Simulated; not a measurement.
**Zn4Se: one candidate of a structure search**

Where does this trial cell of Zn4Se go when cell and atoms are let free?

Computed with an electronic-structure code (DFT PBE, scalar-relativistic, plane waves, PAW, unless a step's input says otherwise).

## Step 1: The structure to begin with

It takes space group I4/mmm (No. 139, tetragonal). Conventional cell: a = 4.265 Å, b = 4.265 Å, c = 8.351 Å, α = 90.00°, β = 90.00°, γ = 90.00°. Zn (site symmetry 4mm) has 1 Se at 1.98 Å as nearest neighbours. Zn (site symmetry mmm) has 2 Se at 2.13 Å as nearest neighbours. Se (site symmetry 4/mmm) has 6 Zn at 1.98 to 2.13 Å as nearest neighbours.

Structure file:

```cif
data_structure
_symmetry_space_group_name_H-M 'I4/mmm'
_symmetry_Int_Tables_number 139
_cell_length_a 4.2650
_cell_length_b 4.2650
_cell_length_c 8.3509
_cell_angle_alpha 90.000
_cell_angle_beta 90.000
_cell_angle_gamma 90.000
_cell_volume 151.90
loop_
_atom_site_label
_atom_site_type_symbol
_atom_site_symmetry_multiplicity
_atom_site_Wyckoff_symbol
_atom_site_fract_x
_atom_site_fract_y
_atom_site_fract_z
_atom_site_occupancy
Zn1 Zn 4 e 0.00000 0.00000 0.23700 1
Zn2 Zn 4 c 0.00000 0.50000 0.00000 1
Se1 Se 2 a 0.00000 0.00000 0.00000 1
```

Recipe of the guess: species swapped into a database cell of SnF4 (I4/mmm, No. 139), with Se on the Sn sites and Zn on the F sites. Its size is a rough estimate.

## Step 2: A first look at the guess

input.yaml

```yaml
crystal:
  lattice:
    - [-2.13248739, 2.13248739, 4.17546267]
    - [2.13248739, -2.13248739, 4.17546267]
    - [2.13248739, 2.13248739, -4.17546267]
  atoms:
    - { symbol: Zn, position: [0.237, 0.237, 0.0] }
    - { symbol: Zn, position: [0.763, 0.763, 0.0] }
    - { symbol: Zn, position: [0.5, 0.0, 0.5] }
    - { symbol: Zn, position: [0.0, 0.5, 0.5] }
    - { symbol: Se, position: [0.0, 0.0, 0.0] }
basis:
  ecutwfc: 420
kpoints:
  mp_grid: { grid: [6, 6, 6] }
hamiltonian:
  xc: pbe
scf:
  occupations: { method: gaussian, width: 0.1 }
  lower_state_search: "off"
output:
  forces: true
  stress: true
  eigenvalues: true
```

Started as:

```sh
$ dft run input.yaml --threads 1 --pin off --max-ram 2560MiB --backend cpu --events-out ev --progress --plain --runs-dir out
```

Output (excerpt; [...] marks lines left out):

```text
[...]
SCF converged after 8 iterations
Free energy (F): -18736.947068 eV
[...]
E sigma→0 (E₀):  -18736.943630 eV
Entropy (-TS):   -0.006874 eV (-1.375 meV/atom)
Fermi energy:    12.426858 eV
[...]
--- Forces (eV/Å), atoms counted from 1 ---
  atom   1  Zn    -0.00000000    -0.00000000     8.87541456
  atom   2  Zn     0.00000000     0.00000000    -8.87541456
  atom   3  Zn     0.00000000     0.00000000     0.00000000
  atom   4  Zn     0.00000000    -0.00000000    -0.00000000
  atom   5  Se     0.00000000     0.00000000    -0.00000000
[...]
--- Stress (GPa, compression-positive) ---
       45.155933       0.000000       0.000000
        0.000000      45.155933       0.000000
        0.000000       0.000000      72.037187
  P = ⅓ Tr σ = 54.1164 GPa (541.164 kbar)
--- Band table (eV; the first three rows and the last of 30) ---
[...]
```

It took 7 s on 1 thread of Arm Neoverse V2, shared host; peak memory 0.38 GiB.

From the probe: pressure 54.1 GPa, largest force 8.88 eV/Å, gap on this mesh none (metal). A guess like this is first relaxed loosely on the coarse mesh.

## Step 3: Rough relaxation on the coarse mesh

input.yaml, as its differences from that of step 2:

```diff
@@ -24 +24,6 @@
   eigenvalues: true
+relax:
+  adjacent_minimum: "off"
+  f_tol: 0.04
+  max_steps: 70
+  cell: { stress_tol: 0.4 }
```

Started as:

```sh
$ dft run input.yaml --threads 1 --pin off --max-ram 2560MiB --backend cpu --events-out ev --progress --plain --runs-dir out
```

Output:

```text
Warning: RAYON_NUM_THREADS=1 ignored (pool sized by the plan → 1); use --threads N
Engine: dft, aarch64-unknown-linux-gnu
Pseudopotentials: kind: paw
Pseudopotential: Zn, paw, valence charge 12, recommended cutoff 420 eV (normal), Zn.paw
Pseudopotential: Se, paw, valence charge 16, recommended cutoff 420 eV (normal), Se.paw
Functional definition: PBE
  parameter kappa = 0.804
  parameter beta = 0.06672455060314922
  exchange = pbe_x(kappa = kappa, mu = beta*pi^2/3)
  correlation = pbe_c(beta = beta)
Crystal: 5 atoms, lattice volume = 75.952 Å³
Basis set: ecut = 420 eV, 1485 PW (Γ), exchange–correlation on 72×72×72 points (8 copies of the dense FFT grid, shifted against one another)
Bands: 39, of which v1, the nominal top of the filled ones, is band 32 counted from 1 (31 counted from 0)
Symmetry: 16 space group operations
Space group: I4/mmm (ITA 139), of the structure as read, at distance tolerance 4.2e-5 Å
k-points: 30 of 216
Non-local potential: Zn, projectors of the file, l = 0: 2, l = 1: 2, l = 2: 3, l = 3: 1
Non-local potential: Se, projectors of the file, l = 0: 2, l = 1: 2, l = 2: 3, l = 3: 1
PAW form: soft (Blöchl's): semilocal exchange-correlation on the pseudo side does not see the compensation charge
PAW one-centre angular grid: Zn, 590 points (default); XC on 64 Gauss nodes
PAW one-centre angular grid: Se, 590 points (default); XC on 64 Gauss nodes
Initial density: superposition of atomic densities (neutral atoms: chi_scale 0, normalization atom), corrected by the library's trained network
Initial wavefunctions: pseudopotential atomic-orbital guess
Functional: x = pbe(κ = 0.804, μ = 0.2195149727645171), c = pbe(β = 0.06672455060314922)
SCF iter   1: F=—  HF=-18736.952856 eV  |F-HF|=—  |Δ(HF+E_count)|=         —  Δρ=8.95e-3  dr2=3.20e-2  ethr=1.77e-3  ⟨swp⟩=8.3  Hψ=5732  notcnv=0
preconditioner: auto → Resta (q_TF=auto, 2.652 Å⁻¹)  ε∞=7.9  [insulator: Δε(μ)=0.137 eV  Ē_g=11.879 eV  σ=0.100 eV  W_gap=0.67  n_scr=22 (ndim 8)  ℏωp=31.3 eV  f_vac=0.000  D(μ)=1.36/eV (n_scr^D=10)  ε∞_Penn≈7.9]
SCF iter   2: F=—  HF=-18736.948700 eV  |F-HF|=—  |Δ(HF+E_count)|=   4.16e-3  Δρ=2.26e-3  dr2=3.89e-3  ethr=5.00e-5  ⟨swp⟩=2.0  Hψ=2249  notcnv=0  defer=8
SCF iter   3: F=—  HF=-18736.947448 eV  |F-HF|=—  |Δ(HF+E_count)|=   1.25e-3  Δρ=2.46e-3  dr2=2.86e-3  ethr=6.07e-6  ⟨swp⟩=2.0  Hψ=1913  notcnv=0  defer=8
SCF iter   4: F=—  HF=-18736.947035 eV  |F-HF|=—  |Δ(HF+E_count)|=   4.13e-4  Δρ=3.78e-4  dr2=8.48e-5  ethr=4.47e-6  ⟨swp⟩=2.1  Hψ=1732  notcnv=0  defer=8
SCF iter   5: F=—  HF=-18736.947095 eV  |F-HF|=—  |Δ(HF+E_count)|=   6.00e-5  Δρ=3.47e-4  dr2=5.65e-5  ethr=1.33e-7  ⟨swp⟩=2.0  Hψ=1978  notcnv=0  defer=8
SCF iter   6: F=—  HF=-18736.947067 eV  |F-HF|=—  |Δ(HF+E_count)|=   2.78e-5  Δρ=8.05e-5  dr2=6.46e-6  ethr=8.83e-8  ⟨swp⟩=2.0  Hψ=1883  notcnv=0  defer=8
SCF iter   7: F=—  HF=-18736.947067 eV  |F-HF|=—  |Δ(HF+E_count)|=   4.60e-8  Δρ=2.66e-5  dr2=4.05e-7  ethr=1.01e-8  ⟨swp⟩=2.0  Hψ=2029  notcnv=0  defer=8
SCF iter   8: F=-18736.947068 eV  HF=-18736.947068 eV  |F-HF|=5.02e-8  |Δ(HF+E_count)|=   3.62e-7  Δρ=1.04e-5  dr2=8.08e-8  ethr=1.56e-10  ⟨swp⟩=10.0  Hψ=6510  notcnv=0
SCF 1 converged in 8 iterations: F = -18736.947068 eV  dr2 = 8.08e-8
relax step   1: F+E_penalty+E_count = -18736.94706764 eV  Δ(F+E_penalty+E_count) = +0.000e0 eV  max|allowed force component| = 8.875e0 eV/Å  Δτ_max = 0.0000 Å  P = +54.116 GPa  Ω = 75.952 Å³  (8 SCF iters, dr2 threshold 1.00e-7 eV, accepted)
Crystal: 5 atoms, lattice volume = 86.712 Å³
Basis set: ecut = 420 eV, 1687 PW (Γ), exchange–correlation on 72×72×72 points (8 copies of the dense FFT grid, shifted against one another)
Initial density: handed on by an earlier stage of this run
Initial wavefunctions: those handed on with the density
iter 1 solved again at ethr=2.71e-4 eV; its pass at ethr=3.10e-3 eV (dr2=1.74e-1 eV) is discarded
SCF iter   1: F=—  HF=-18741.534881 eV  |F-HF|=—  |Δ(HF+E_count)|=         —  Δρ=1.78e-2  dr2=1.76e-1  ethr=2.71e-4  ⟨swp⟩=1.5  Hψ=6943  notcnv=0
preconditioner: auto → Kerker (q_TF=auto, 2.594 Å⁻¹)  [metal: Δε(μ)=0.077 eV  Ē_g=11.086 eV  σ=0.100 eV  W_gap=0.41  n_scr=30 (ndim 8)  ℏωp=29.3 eV  f_vac=0.000  D(μ)=1.55/eV (n_scr^D=10)]
SCF iter   2: F=—  HF=-18741.493637 eV  |F-HF|=—  |Δ(HF+E_count)|=   4.12e-2  Δρ=6.78e-3  dr2=3.93e-2  ethr=2.71e-4  ⟨swp⟩=2.1  Hψ=2031  notcnv=0
SCF iter   3: F=—  HF=-18741.482145 eV  |F-HF|=—  |Δ(HF+E_count)|=   1.15e-2  Δρ=4.51e-3  dr2=1.88e-2  ethr=6.14e-5  ⟨swp⟩=2.0  Hψ=2250  notcnv=0  defer=23
SCF iter   4: F=—  HF=-18741.477621 eV  |F-HF|=—  |Δ(HF+E_count)|=   4.52e-3  Δρ=1.61e-3  dr2=2.56e-3  ethr=2.94e-5  ⟨swp⟩=2.1  Hψ=1807  notcnv=0  defer=23
SCF iter   5: F=—  HF=-18741.477424 eV  |F-HF|=—  |Δ(HF+E_count)|=   1.98e-4  Δρ=2.93e-4  dr2=1.96e-4  ethr=4.00e-6  ⟨swp⟩=2.0  Hψ=2030  notcnv=0  defer=23
SCF iter   6: F=—  HF=-18741.477439 eV  |F-HF|=—  |Δ(HF+E_count)|=   1.52e-5  Δρ=2.85e-4  dr2=5.31e-5  ethr=3.06e-7  ⟨swp⟩=2.0  Hψ=2072  notcnv=0  defer=23
SCF iter   7: F=—  HF=-18741.477423 eV  |F-HF|=—  |Δ(HF+E_count)|=   1.62e-5  Δρ=1.70e-4  dr2=1.86e-5  ethr=8.30e-8  ⟨swp⟩=2.2  Hψ=2076  notcnv=0  defer=23
SCF iter   8: F=—  HF=-18741.477416 eV  |F-HF|=—  |Δ(HF+E_count)|=   7.07e-6  Δρ=6.31e-5  dr2=3.70e-6  ethr=2.90e-8  ⟨swp⟩=2.0  Hψ=1849  notcnv=0  defer=24
SCF iter   9: F=—  HF=-18741.477414 eV  |F-HF|=—  |Δ(HF+E_count)|=   1.23e-6  Δρ=2.39e-5  dr2=5.04e-7  ethr=5.78e-9  ⟨swp⟩=2.0  Hψ=2072  notcnv=0  defer=24
SCF iter  10: F=-18741.477414 eV  HF=-18741.477414 eV  |F-HF|=1.09e-8  |Δ(HF+E_count)|=   1.47e-7  Δρ=5.00e-6  dr2=3.24e-8  ethr=7.81e-10  ⟨swp⟩=10.0  Hψ=5618  notcnv=0
SCF 2 converged in 10 iterations: F = -18741.477414 eV  dr2 = 3.24e-8
relax step   2: F+E_penalty+E_count = -18741.47741426 eV  Δ(F+E_penalty+E_count) = -4.530e0 eV  max|allowed force component| = 2.911e0 eV/Å  Δτ_max = 0.1969 Å  P = +22.352 GPa  Ω = 86.712 Å³  energy of the carried Pulay correction = -9.393e-3 eV  (10 SCF iters, dr2 threshold 5.00e-7 eV, accepted)
Crystal: 5 atoms, lattice volume = 95.334 Å³
Basis set: ecut = 420 eV, 1863 PW (Γ), exchange–correlation on 72×72×72 points (8 copies of the dense FFT grid, shifted against one another)
iter 1 solved again at ethr=7.26e-5 eV; its pass at ethr=3.10e-3 eV (dr2=4.64e-2 eV) is discarded
SCF iter   1: F=—  HF=-18742.927499 eV  |F-HF|=—  |Δ(HF+E_count)|=         —  Δρ=8.23e-3  dr2=4.72e-2  ethr=7.26e-5  ⟨swp⟩=1.2  Hψ=6966  notcnv=0
preconditioner: auto → Kerker (q_TF=auto, 2.553 Å⁻¹)  [metal: Δε(μ)=0.050 eV  Ē_g=10.441 eV  σ=0.100 eV  W_gap=0.27  n_scr=30 (ndim 8)  ℏωp=27.9 eV  f_vac=0.000  D(μ)=1.34/eV (n_scr^D=10)]
SCF iter   2: F=—  HF=-18742.919028 eV  |F-HF|=—  |Δ(HF+E_count)|=   8.47e-3  Δρ=3.80e-3  dr2=1.57e-2  ethr=7.26e-5  ⟨swp⟩=3.0  Hψ=2322  notcnv=0
SCF iter   3: F=—  HF=-18742.915959 eV  |F-HF|=—  |Δ(HF+E_count)|=   3.07e-3  Δρ=2.36e-3  dr2=6.19e-3  ethr=2.46e-5  ⟨swp⟩=2.0  Hψ=1936  notcnv=0
SCF iter   4: F=—  HF=-18742.914060 eV  |F-HF|=—  |Δ(HF+E_count)|=   1.90e-3  Δρ=8.79e-4  dr2=8.94e-4  ethr=9.67e-6  ⟨swp⟩=2.0  Hψ=1935  notcnv=0
SCF iter   5: F=—  HF=-18742.913957 eV  |F-HF|=—  |Δ(HF+E_count)|=   1.03e-4  Δρ=1.97e-4  dr2=9.58e-5  ethr=1.40e-6  ⟨swp⟩=2.1  Hψ=2102  notcnv=0
SCF iter   6: F=—  HF=-18742.913948 eV  |F-HF|=—  |Δ(HF+E_count)|=   9.23e-6  Δρ=1.28e-4  dr2=2.15e-5  ethr=1.50e-7  ⟨swp⟩=2.0  Hψ=2109  notcnv=0
SCF iter   7: F=—  HF=-18742.913945 eV  |F-HF|=—  |Δ(HF+E_count)|=   3.06e-6  Δρ=8.99e-5  dr2=5.28e-6  ethr=3.36e-8  ⟨swp⟩=2.0  Hψ=2136  notcnv=0
SCF iter   8: F=—  HF=-18742.913943 eV  |F-HF|=—  |Δ(HF+E_count)|=   1.53e-6  Δρ=3.56e-5  dr2=1.40e-6  ethr=8.25e-9  ⟨swp⟩=2.0  Hψ=2138  notcnv=0
SCF iter   9: F=-18742.913943 eV  HF=-18742.913943 eV  |F-HF|=6.25e-8  |Δ(HF+E_count)|=   4.19e-7  Δρ=9.09e-6  dr2=1.66e-7  ethr=7.81e-10  ⟨swp⟩=8.1  Hψ=5530  notcnv=0
SCF 3 converged in 9 iterations: F = -18742.913943 eV  dr2 = 1.66e-7
relax step   3: F+E_penalty+E_count = -18742.91394287 eV  Δ(F+E_penalty+E_count) = -1.437e0 eV  max|allowed force component| = 1.648e0 eV/Å  Δτ_max = 0.1169 Å  P = +10.157 GPa  Ω = 95.334 Å³  energy of the carried Pulay correction = -1.607e-2 eV  (9 SCF iters, dr2 threshold 5.00e-7 eV, accepted)
[... from here on, the SCF cycles and remarks between the steps are left out ...]
relax step   4: F+E_penalty+E_count = -18743.62308433 eV  Δ(F+E_penalty+E_count) = -7.091e-1 eV  max|allowed force component| = 7.650e-1 eV/Å  Δτ_max = 0.1991 Å  P = +3.379 GPa  Ω = 100.126 Å³  energy of the carried Pulay correction = -1.951e-2 eV  (10 SCF iters, dr2 threshold 5.00e-7 eV, accepted)
relax step   5: F+E_penalty+E_count = -18743.78707619 eV  Δ(F+E_penalty+E_count) = -1.640e-1 eV  max|allowed force component| = 3.242e-1 eV/Å  Δτ_max = 0.1449 Å  P = +1.638 GPa  Ω = 101.080 Å³  energy of the carried Pulay correction = -2.017e-2 eV  (7 SCF iters, dr2 threshold 5.00e-7 eV, accepted)
relax step   6: F+E_penalty+E_count = -18743.82708814 eV  Δ(F+E_penalty+E_count) = -4.001e-2 eV  max|allowed force component| = 3.811e-2 eV/Å  Δτ_max = 0.1181 Å  P = +0.383 GPa  Ω = 101.945 Å³  energy of the carried Pulay correction = -2.076e-2 eV  (8 SCF iters, dr2 threshold 5.00e-7 eV, accepted)
relax step   7: F+E_penalty+E_count = -18743.82906466 eV  Δ(F+E_penalty+E_count) = -1.977e-3 eV  max|allowed force component| = 4.697e-2 eV/Å  Δτ_max = 0.0255 Å  P = -0.186 GPa  Ω = 103.349 Å³  energy of the carried Pulay correction = -2.172e-2 eV  (6 SCF iters, dr2 threshold 5.00e-7 eV, accepted)
relax step   8: F+E_penalty+E_count = -18743.83021152 eV  Δ(F+E_penalty+E_count) = -1.147e-3 eV  max|allowed force component| = 2.968e-2 eV/Å  Δτ_max = 0.0032 Å  P = -0.019 GPa  Ω = 103.283 Å³  energy of the carried Pulay correction = -2.167e-2 eV  (4 SCF iters, dr2 threshold 4.13e-7 eV, accepted)
relax step   9: F+E_penalty+E_count = -18743.93560514 eV  Δ(F+E_penalty+E_count) = -1.054e-1 eV  max|allowed force component| = 2.338e-2 eV/Å  Δτ_max = 0.0000 Å  P = +1.674 GPa  Ω = 103.283 Å³  stress off target by 2.23e0 GPa  SCF on the basis re-selected at this cell (its energy is not comparable with the rows above)  (9 SCF iters)
relax step  10: F+E_penalty+E_count = -18743.95746747 eV  Δ(F+E_penalty+E_count) = -2.186e-2 eV  max|allowed force component| = 5.306e-3 eV/Å  Δτ_max = 0.0146 Å  P = +0.486 GPa  Ω = 105.904 Å³  energy of the carried Pulay correction = -1.068e-3 eV  (7 SCF iters, dr2 threshold 5.00e-7 eV, accepted)
relax step  11: F+E_penalty+E_count = -18743.96039449 eV  Δ(F+E_penalty+E_count) = -2.927e-3 eV  max|allowed force component| = 8.694e-3 eV/Å  Δτ_max = 0.0061 Å  P = -0.047 GPa  Ω = 107.062 Å³  energy of the carried Pulay correction = -1.571e-3 eV  (6 SCF iters, dr2 threshold 5.00e-7 eV, accepted)
iter 1 solved again at ethr=4.80e-8 eV; its pass at ethr=3.10e-3 eV (dr2=3.07e-5 eV) is discarded
SCF iter   1: F=—  HF=-18743.958064 eV  |F-HF|=—  |Δ(HF+E_count)|=         —  Δρ=5.83e-4  dr2=9.79e-6  ethr=4.80e-8  ⟨swp⟩=2.9  Hψ=7956  notcnv=0
preconditioner: auto → Kerker (q_TF=auto, 2.504 Å⁻¹)  [metal: Δε(μ)=0.025 eV  Ē_g=9.787 eV  σ=0.100 eV  W_gap=0.14  n_scr=26 (ndim 8)  ℏωp=26.4 eV  f_vac=0.000  D(μ)=2.91/eV (n_scr^D=14)]
SCF iter   2: F=—  HF=-18743.960835 eV  |F-HF|=—  |Δ(HF+E_count)|=   2.77e-3  Δρ=3.04e-4  dr2=5.13e-6  ethr=1.53e-8  ⟨swp⟩=2.0  Hψ=1952  notcnv=0
SCF iter   3: F=—  HF=-18743.961721 eV  |F-HF|=—  |Δ(HF+E_count)|=   8.86e-4  Δρ=7.54e-5  dr2=2.41e-7  ethr=8.02e-9  ⟨swp⟩=2.0  Hψ=1950  notcnv=0
SCF iter   4: F=—  HF=-18743.961779 eV  |F-HF|=—  |Δ(HF+E_count)|=   5.72e-5  Δρ=6.92e-6  dr2=2.70e-8  ethr=3.77e-10  ⟨swp⟩=2.0  Hψ=1957  notcnv=0
SCF iter   5: F=—  HF=-18743.961779 eV  |F-HF|=—  |Δ(HF+E_count)|=   2.59e-7  Δρ=2.44e-6  dr2=3.94e-9  ethr=4.22e-11  ⟨swp⟩=2.0  Hψ=1806  notcnv=0
SCF iter   6: F=-18743.961779 eV  HF=-18743.961779 eV  |F-HF|=1.47e-9  |Δ(HF+E_count)|=   3.78e-9  Δρ=1.22e-6  dr2=1.60e-9  ethr=5.00e-12  ⟨swp⟩=4.7  Hψ=4346  notcnv=0
SCF 12 converged in 6 iterations: F = -18743.961779 eV  dr2 = 1.60e-9
relax step  12: F+E_penalty+E_count = -18743.96177877 eV  Δ(F+E_penalty+E_count) = -1.384e-3 eV  max|allowed force component| = 8.684e-3 eV/Å  Δτ_max = 0.0000 Å  P = -0.061 GPa  Ω = 107.062 Å³  stress off target by 2.01e-1 GPa  SCF on the basis re-selected at this cell (its energy is not comparable with the rows above)  (6 SCF iters)
basis re-selected at this cell: Δ(F+E_penalty+E_count) = -1.384e-3 eV, ΔP = -0.013 GPa vs the last step (what re-selecting the basis moved, of the pressure what is left beyond the Pulay correction that the steps carried, after the strain that the cell walked since its last selection, with what the two solves' SCF thresholds leave and, on support functions, any second-order correction that the steps lacked; it is no measure of the basis error at this ecutwfc). This SCF's stress stands 2.01e-1 GPa from its target on what of the cell is left free (relax.cell.stress_tol is 4.00e-1 GPa) and its largest allowed force component is 8.68e-3 eV/Å (relax.f_tol is 4.00e-2 eV/Å): within both
SCF converged after 6 iterations
Free energy (F): -18743.961779 eV
Harris-Foulkes:  -18743.961779 eV  (|F-HF|=1.47e-9)
Internal energy: -18743.947220 eV  (E = F + TS)
E sigma→0 (E₀):  -18743.954500 eV
Entropy (-TS):   -0.014558 eV (-2.912 meV/atom)
Fermi energy:    7.638495 eV
--- Per-component energies (eV) ---
  E_band       = -353.100241
  E_kinetic    = 637.809781
  E_local      = -9657.749713  (includes V_loc(G=0)·N_el)
  E_nonlocal   = 1854.606982
  E_hartree    = 4236.433501
  E_xc         = -649.824313
  E_vxc        = -301.198642  (∫ρ·V_xc dr)
  E_paw        = -9216.943147  (= ΣΔE_a)
  E_vpaw       = -1359.433523  (= ΣTr[D̂ρ^β])
  E_aug_tail   = -0.002068  (compensation charges beyond the density's cutoff)
  E_ewald      = -5948.278244
  E_smearing   = -0.014558  (= −TS)
  E_closure    = -0.000000  (closes the sum)
  Σ components = -18743.961779   (vs F -18743.961779, Δ=0.00e0)
--- Forces (eV/Å), atoms counted from 1 ---
  atom   1  Zn    -0.00000000     0.00000000     0.00868390
  atom   2  Zn     0.00000000     0.00000000    -0.00868390
  atom   3  Zn     0.00000000     0.00000000     0.00000000
  atom   4  Zn     0.00000000    -0.00000000    -0.00000000
  atom   5  Se    -0.00000000     0.00000000     0.00000000
  max |Σ_I F_I| component: 2.60e-18 eV/Å
--- Stress (GPa, compression-positive) ---
        0.009112       0.000000       0.000000
        0.000000       0.009112       0.000000
        0.000000       0.000000      -0.200637
  P = ⅓ Tr σ = -0.0608 GPa (-0.608 kbar)
--- Band table (eV; the first three rows and the last of 30) ---
  k-point 0: bands = ["-40.9938", "-40.9890", "-40.9349", "-40.9349", "-40.9205", "-6.6551", "-0.0244", "0.1249", "0.2469", "0.3041", "0.3041", "0.3260", "0.3937", "0.3937", "0.4731", "0.5006", "0.5120", "0.5120", "0.6010", "0.6404", "0.6567", "0.7500", "0.7511", "0.7829", "0.8318", "0.8318", "2.2766", "3.3584", "3.3584", "3.8771", "6.3603", "7.5584", "8.3495", "9.3307", "9.3307", "9.5318", "9.5318", "9.9536", "10.6765"]
  k-point 1: bands = ["-40.9938", "-40.9890", "-40.9349", "-40.9349", "-40.9205", "-6.5696", "0.0404", "0.1304", "0.1576", "0.2626", "0.2858", "0.2883", "0.3301", "0.3403", "0.3953", "0.4820", "0.5312", "0.5924", "0.6183", "0.6932", "0.7082", "0.7118", "0.7509", "0.7803", "0.8251", "0.8425", "1.4606", "3.1151", "3.7539", "4.4983", "7.0598", "7.1702", "7.5468", "7.9602", "8.7698", "10.0503", "10.5200", "12.0683", "12.1038"]
  k-point 2: bands = ["-40.9937", "-40.9890", "-40.9349", "-40.9349", "-40.9205", "-6.3898", "-0.1546", "-0.0913", "0.1145", "0.1511", "0.1727", "0.2584", "0.2586", "0.3672", "0.4189", "0.4737", "0.5449", "0.6666", "0.6806", "0.7221", "0.7363", "0.7632", "0.7865", "0.7937", "0.8445", "0.8529", "1.1807", "2.8076", "3.5369", "3.9891", "6.8339", "7.3816", "7.9947", "8.5017", "9.5306", "11.6965", "12.0205", "12.6636", "13.8018"]
  k-point 29: bands = ["-40.9938", "-40.9890", "-40.9349", "-40.9349", "-40.9205", "-6.5490", "0.0316", "0.1694", "0.2212", "0.2921", "0.2921", "0.4057", "0.4057", "0.4345", "0.4494", "0.5000", "0.5973", "0.5973", "0.6369", "0.6812", "0.7153", "0.7296", "0.7633", "0.8158", "0.8728", "0.8728", "1.5845", "2.8267", "2.8346", "2.8346", "5.6267", "8.0039", "8.9297", "8.9297", "9.6753", "12.3094", "13.6959", "13.9218", "13.9218"]
--- Relaxed structure (10 steps of the walk, 10 accepted, 2 SCFs on fresh bases) ---
  F+E_penalty+E_count = -18743.96177877 eV   max|allowed force component| = 8.684e-3 eV/Å   (the final SCF, on the basis selected at the relaxed cell)
  cell:  # Å, volume = 107.0620 Å³
    - [-2.5384888359877458, 2.5384888359877458, 4.153601983253748]
    - [2.5384888359877458, -2.5384888359877458, 4.153601983253748]
    - [2.5384888359877458, 2.5384888359877458, -4.153601983253748]
  atoms:
    - { symbol: Zn, position: [0.32971409839399235, 0.32971409839399235, 1.606059150403408e-32] }
    - { symbol: Zn, position: [0.6702859016060075, 0.6702859016060075, 1.319497048642434e-32] }
    - { symbol: Zn, position: [0.49999999999999994, -2.4719667011325557e-18, 0.49999999999999994] }
    - { symbol: Zn, position: [-2.471966701132547e-18, 0.49999999999999994, 0.49999999999999994] }
    - { symbol: Se, position: [-2.4719667011325495e-18, -2.4719667011325672e-18, -1.6104252076748345e-32] }
```

It took 1.7 min on 1 thread of Arm Neoverse V2, shared host; peak memory 0.43 GiB.

Relaxation path:

| step | energy from step 1 (eV/cell) | largest force component (eV/Å) | pressure (GPa) | volume (Å³) |
| --- | --- | --- | --- | --- |
| 1 | 0.0000 | 8.8754 | 54.12 | 75.95 |
| 2 | -4.5303 | 2.9106 | 22.35 | 86.71 |
| 3 | -5.9669 | 1.6478 | 10.16 | 95.33 |
| 4 | -6.6760 | 0.7650 | 3.38 | 100.13 |
| 5 | -6.8400 | 0.3242 | 1.64 | 101.08 |
| 6 | -6.8800 | 0.0381 | 0.38 | 101.94 |
| 7 | -6.8820 | 0.0470 | -0.19 | 103.35 |
| 8 | -6.8831 | 0.0297 | -0.02 | 103.28 |
| 9 | -6.9885 | 0.0234 | 1.67 | 103.28 |
| 10 | -7.0104 | 0.0053 | 0.49 | 105.90 |
| 11 | -7.0133 | 0.0087 | -0.05 | 107.06 |
| 12 | -7.0147 | 0.0087 | -0.06 | 107.06 |

Step 1 is the start. Steps 9, 12 each repeat the geometry before them on a plane-wave basis chosen anew, so the energy can jump there without any move.

Lengths and angles in the start's conventional setting:

|  | before | after | change |
| --- | --- | --- | --- |
| a (Å) | 4.265 | 5.077 | +19.0 % |
| b (Å) | 4.265 | 5.077 | +19.0 % |
| c (Å) | 8.351 | 8.307 | -0.5 % |
| volume (Å³/atom) | 15.19 | 21.41 | +41.0 % |
| shortest distance (Å) | 1.979 | 2.538 | +28.3 % |
| space group (0.01 Å) | I4/mmm | I4/mmm | same |

Forces and stress were held to the start's 16 operations: a distortion of lower symmetry was not tested.

(Continued in part 2 of 2.)
